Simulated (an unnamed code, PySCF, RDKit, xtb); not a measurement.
# Isomers of GaSi2H7O3, a sample narrowed down, part 3 of 3

Which of a sample of isomers of GaSi2H7O3 is the most stable in the gas at 298.15 K, and what are its properties? The sample is small against all isomers, and the most stable one of this formula need not be in it. One structure proposed beforehand is put among the starts (marked given), to see whether the search confirms or beats it.

xtb, the unnamed code and PySCF; isolated molecules. Earlier steps stand in the parts before.

## Step 15: Electronic excitations (TD-CAM-B3LYP/def2-SVPD)

An in-house driver calls PySCF's response routines at TD-CAM-B3LYP/def2-SVPD; it has no typed input.

Output:

```text
coarse grid: 53088 points
cycle   1  E = -2733.1281549127  dE =  4.599e-02  |g| = 1.242e+00  |ddm| = 5.490e+00
cycle   2  E = -2732.8511569340  dE =  2.770e-01  |g| = 1.756e+00  |ddm| = 5.087e+00
cycle   3  E = -2733.4007855069  dE = -5.496e-01  |g| = 1.367e-01  |ddm| = 2.840e+00
cycle   4  E = -2733.4033233575  dE = -2.538e-03  |g| = 8.051e-02  |ddm| = 3.340e-01
cycle   5  E = -2733.4043922316  dE = -1.069e-03  |g| = 1.305e-02  |ddm| = 1.023e-01
cycle   6  E = -2733.4044250839  dE = -3.285e-05  |g| = 4.899e-03  |ddm| = 3.750e-02
cycle   7  E = -2733.4044285871  dE = -3.503e-06  |g| = 1.116e-03  |ddm| = 9.582e-03
final grid: 108376 points
cycle   8  E = -2733.4044283277  dE = -5.182e-08  |g| = 1.455e-03  |ddm| = 1.050e-02
cycle   9  E = -2733.4044279818  dE =  3.459e-07  |g| = 2.050e-03  |ddm| = 4.386e-03
cycle  10  E = -2733.4044286750  dE = -6.932e-07  |g| = 1.074e-04  |ddm| = 2.481e-03
cycle  11  E = -2733.4044286768  dE = -1.864e-09  |g| = 3.176e-05  |ddm| = 2.136e-04
cycle  12  E = -2733.4044286771  dE = -2.115e-10  |g| = 1.165e-05  |ddm| = 1.056e-04
converged SCF energy = -2733.4044286771

Static polarisability (au): isotropic 85.176, principal 80.792 85.269 89.466

Singlet excitations
state   eV       nm        f      main configurations
  1   6.4041    193.6   0.00597   H->L 0.81
  2   7.0482    175.9   0.00594   H->L+1 0.44, H->L+3 0.34
  3   7.3269    169.2   0.01460   H->L+3 0.23, H-1->L 0.23, H->L+2 0.10
  4   7.3567    168.5   0.02016   H-1->L 0.51, H->L+1 0.20
  5   7.6642    161.8   0.06349   H->L+2 0.41, H->L+4 0.13, H-1->L+1 0.12
  6   7.7135    160.7   0.00938   H-2->L 0.78
  7   7.8396    158.2   0.01184   H-3->L 0.45, H-1->L+1 0.15, H-1->L+3 0.13
  8   7.9305    156.3   0.00869   H-3->L 0.23, H-1->L+1 0.19, H-1->L+3 0.08

Triplet excitations (Tamm-Dancoff, eV): 6.1210 6.7787 6.9698
```

The roots found:

| excited state | energy (eV) | strength |
| --- | --- | --- |
| 1 | 6.404 | 0.0060 |
| 2 | 7.048 | 0.0059 |
| 3 | 7.327 | 0.0146 |
| 4 | 7.357 | 0.0202 |
| 5 | 7.664 | 0.0635 |
| 6 | 7.713 | 0.0094 |
| 7 | 7.840 | 0.0118 |
| 8 | 7.931 | 0.0087 |

## Step 16: NMR shieldings (GIAO PBE0/pcSseg-1)

An in-house driver calls PySCF's response routines at GIAO PBE0/pcSseg-1; it has no typed input.

Output:

```text
coarse grid: 53088 points
cycle   1  E = -2732.6270590076  dE =  5.361e-02  |g| = 1.519e+00  |ddm| = 3.467e+00
cycle   2  E = -2732.0402529434  dE =  5.868e-01  |g| = 2.319e+00  |ddm| = 2.554e+00
cycle   3  E = -2732.9198114186  dE = -8.796e-01  |g| = 3.136e-01  |ddm| = 1.973e+00
cycle   4  E = -2732.9354100486  dE = -1.560e-02  |g| = 1.157e-01  |ddm| = 2.719e-01
cycle   5  E = -2732.9371343671  dE = -1.724e-03  |g| = 3.198e-02  |ddm| = 8.397e-02
cycle   6  E = -2732.9373066668  dE = -1.723e-04  |g| = 8.808e-03  |ddm| = 2.676e-02
cycle   7  E = -2732.9373167292  dE = -1.006e-05  |g| = 1.947e-03  |ddm| = 6.125e-03
cycle   8  E = -2732.9373172623  dE = -5.331e-07  |g| = 9.634e-04  |ddm| = 1.766e-03
final grid: 108376 points
cycle   9  E = -2732.9373153483  dE =  1.524e-07  |g| = 1.577e-03  |ddm| = 2.157e-03
cycle  10  E = -2732.9373145876  dE =  7.607e-07  |g| = 2.627e-03  |ddm| = 2.447e-03
cycle  11  E = -2732.9373157645  dE = -1.177e-06  |g| = 1.182e-04  |ddm| = 1.564e-03
cycle  12  E = -2732.9373157664  dE = -1.924e-09  |g| = 1.821e-05  |ddm| = 7.425e-05
cycle  13  E = -2732.9373157665  dE = -5.275e-11  |g| = 7.982e-06  |ddm| = 1.738e-05
converged SCF energy = -2732.9373157665

GIAO shielding tensors (ppm)
atom      isotropic    diamagn.    paramagn.     s11        s22        s33       span
  0 Ga    1492.411    2637.962   -1145.551   1325.670   1415.453   1736.111    410.441
  1 O      265.099     396.764    -131.665    220.865    277.447    296.985     76.120
  2 O      228.657     401.802    -173.145    154.614    203.095    328.261    173.647
  3 O      239.519     401.799    -162.280    148.896    205.301    364.361    215.464
  4 Si     377.585     879.903    -502.318    357.481    377.538    397.735     40.255
  5 Si     385.370     878.936    -493.565    354.705    386.130    415.275     60.570
  6 H       28.180      33.473      -5.293     20.638     24.154     39.749     19.112
  7 H       26.144      29.650      -3.506     22.592     23.670     32.169      9.576
  8 H       26.035      28.921      -2.886     22.993     23.898     31.215      8.222
  9 H       26.127      29.399      -3.272     22.859     23.470     32.053      9.194
 10 H       25.920      28.427      -2.507     22.863     23.341     31.556      8.693
 11 H       26.543      27.650      -1.107     20.300     21.578     37.751     17.451
 12 H       26.333      27.633      -1.301     20.560     21.504     36.934     16.374
```

Isotropic shieldings (absolute, not shifts):

| atoms | shielding (ppm) |
| --- | --- |
| Ga1 | 1492.4 |
| O2 | 265.1 |
| O3 | 228.7 |
| O4 | 239.5 |
| Si5 | 377.6 |
| Si6 | 385.4 |
| H7 | 28.18 |
| H8 | 26.14 |
| H9 | 26.04 |
| H10 | 26.13 |
| H11 | 25.92 |
| H12 | 26.54 |
| H13 | 26.33 |

## Step 17: The cation at the same geometry (PBE0/def2-SVPD)

input.yaml reads:

```yaml
crystal:
  periodic: [false, false, false]
  atoms:
    - {symbol: Ga, position_ang: [-2.319375, -0.887614, 2.003135]}
    - {symbol: O, position_ang: [-2.141316, 0.675328, 0.537004]}
    - {symbol: O, position_ang: [0.545759, 0.309605, 0.288780]}
    - {symbol: O, position_ang: [-0.751248, -1.711564, 1.510714]}
    - {symbol: Si, position_ang: [-0.620176, 1.448989, 0.299760]}
    - {symbol: Si, position_ang: [0.715689, -1.207016, 1.033482]}
    - {symbol: H, position_ang: [-2.621905, 0.427503, -0.262785]}
    - {symbol: H, position_ang: [-0.712419, 2.136356, -1.012975]}
    - {symbol: H, position_ang: [-0.504801, 2.378032, 1.447797]}
    - {symbol: H, position_ang: [1.304945, -2.106017, 0.004186]}
    - {symbol: H, position_ang: [1.670199, -1.011056, 2.163444]}
    - {symbol: H, position_ang: [-3.584462, -1.599495, 1.415748]}
    - {symbol: H, position_ang: [-2.191692, -0.030324, 3.308384]}
basis:
  gaussian:
    orbitals: def2-SVPD
total_charge: 1
magnetization:
  spin_polarized: true
  initial_magnetization: 1
hamiltonian:
  xc: pbe0
```

Started as:

```bash
$ dft run input.yaml --threads 2 --pin off --max-ram 6090MiB --events-out events.jsonl --progress --plain --runs-dir runs
```

Output, shortened:

```text
Warning: RAYON_NUM_THREADS=2 ignored (pool sized by the plan → 2); use --threads N
[... 2 set-up lines as earlier in the session ...]
[...]
1943 factors; their error is unknown
[...]
mean field -74348.13619690 eV, -2732.2436102594 hartree, gradient 4.4e-5 eV, S^2 0.760417; 4 other end points of the search recorded, 0 dependent functions left out
reference -74348.13624181 eV, -2732.2436119097 hartree; 45, 44 occupied and 166, 167 virtual orbitals, 1943 factors
Total energy: -74348.13624181 eV, -2732.2436119097 hartree
```

Wall time 36 s (2 threads of Arm Neoverse V1, shared host); peak memory 1.1 GiB.

Difference from the parent: 9.59 eV.

## Step 18: The anion at the same geometry (PBE0/def2-SVPD)

input.yaml, as its differences from that of step 17:

```diff
@@ -1 +1,4 @@
+basis:
+  gaussian:
+    orbitals: def2-SVPD
 crystal:
@@ -16,6 +19,3 @@
     - {symbol: H, position_ang: [-2.191692, -0.030324, 3.308384]}
-basis:
-  gaussian:
-    orbitals: def2-SVPD
-total_charge: 1
+total_charge: -1
 magnetization:
@@ -25 +25,3 @@
   xc: pbe0
+scf:
+  lower_state_search: "off"
```

Started as:

```bash
$ dft run input.yaml --threads 2 --pin off --max-ram 6090MiB --events-out events.jsonl --progress --plain --runs-dir runs
```

Output, shortened:

```text
Warning: RAYON_NUM_THREADS=2 ignored (pool sized by the plan → 2); use --threads N
[... 2 set-up lines as earlier in the session ...]
[...]
1943 factors; their error is unknown
[...]
mean field -74357.14344875 eV, -2732.5746206596 hartree, gradient 4.1e-6 eV, S^2 0.751516; 0 other end points of the search recorded, 0 dependent functions left out
reference -74357.14351045 eV, -2732.5746229269 hartree; 46, 45 occupied and 165, 166 virtual orbitals, 1943 factors
Total energy: -74357.14351045 eV, -2732.5746229269 hartree
Checks for a lower state left out: stability, starts, cluster_reference, orbital_swaps, neighbouring_geometries, increment
```

Wall time 21 s (2 threads of Arm Neoverse V1, shared host); peak memory 0.95 GiB.

Parent less the species with the added electron: -0.58 eV. In this basis the extra electron isn't bound at this geometry, so the number hangs on the basis; a diffuse state bound by the dipole can't be described by it.

## Step 19: The triplet at the same geometry (PBE0/def2-SVPD)

input.yaml, as its differences from that of step 18:

```diff
@@ -1,4 +1 @@
-basis:
-  gaussian:
-    orbitals: def2-SVPD
 crystal:
@@ -19,9 +16,9 @@
     - {symbol: H, position_ang: [-2.191692, -0.030324, 3.308384]}
-total_charge: -1
+basis:
+  gaussian:
+    orbitals: def2-SVPD
 magnetization:
   spin_polarized: true
-  initial_magnetization: 1
+  initial_magnetization: 2
 hamiltonian:
-  xc: pbe0
-scf:
-  lower_state_search: "off"
+  xc: {name: PBE0}
```

Started as:

```bash
$ dft run input.yaml --threads 2 --pin off --max-ram 6090MiB --events-out events.jsonl --progress --plain --runs-dir runs
```

Output, shortened:

```text
Warning: RAYON_NUM_THREADS=2 ignored (pool sized by the plan → 2); use --threads N
[... 2 set-up lines as earlier in the session ...]
[...]
1943 factors; their error is unknown
[...]
mean field -74351.77755150 eV, -2732.3774275727 hartree, gradient 5.4e-5 eV, S^2 2.010368; 4 other end points of the search recorded, 0 dependent functions left out
reference -74351.77760456 eV, -2732.3774295227 hartree; 46, 44 occupied and 165, 167 virtual orbitals, 1943 factors
Total energy: -74351.77760456 eV, -2732.3774295227 hartree
```

Run time: 39 s. Hardware: 2 threads of Arm Neoverse V1, shared host; peak memory 1.1 GiB.

It lies 5.95 eV above the singlet.

## Step 20: Summary of results

This closing draws on all 3 parts.

```
                                           quantity                                                                                                                              value
                             lowest structure found                                                                                          [O]1[SiH2][O][GaH2][OH][SiH2]1 ‡, singlet
                                      next finalist                                                                       O[Si@H](O[SiH3])[O][GaH2], singlet, 3.7 kcal/mol higher in G
          share at equilibrium, among the finalists                                                                                                                             99.8 %
                                             funnel  70 starts, 64 minima at GFN2-xTB from these starts (68 with those found later), 14 screening runs, 1 rescued, 5 relaxed, 5 ranked
                     dipole moment (PBE0/def2-SVPD)                                                                                                                             3.24 D
                       HOMO energy (PBE0/def2-SVPD)                                                                                                                           -7.74 eV
                       LUMO energy (PBE0/def2-SVPD)                                                                                                                           -0.74 eV
                     HOMO–LUMO gap (PBE0/def2-SVPD)                                                                                                                            7.00 eV
         lowest excitation (TD-CAM-B3LYP/def2-SVPD)                                                                                                                6.40 eV (f = 0.006)
       strongest of the states computed, same level                                                                                                                7.66 eV (f = 0.063)
lowest triplet excitation, same level, Tamm-Dancoff                                                                                                                            6.12 eV
                         vertical ionisation energy                                                                                                                            9.59 eV
                         vertical electron affinity                                                                                 -0.58 eV (unbound: the value depends on the basis)
                      vertical triplet less singlet                                                                                                                           +5.95 eV
```

In words: `[O]1[SiH2][O][GaH2][OH][SiH2]1` ‡ comes out lowest. Among the finalists first place is clear (3.7 kcal/mol); structures outside the list aren't covered. GFN2-xTB, HF/STO-3G, r2SCAN-D4/def2-SVP, PBE0-D4/def2-SVP, HF/def2-SVP and MP2/def2-SVP already put its bonding pattern lowest among the structures in one piece. 2 minima inside the window were never screened. The search beats the structure proposed beforehand. Lowest found is not proven lowest: the search is finite, and each finalist counts with one conformer.

‡ marks the bonded skeleton alone, with all bonds drawn single: no Lewis structure was assigned that passes a check against the bond lengths.
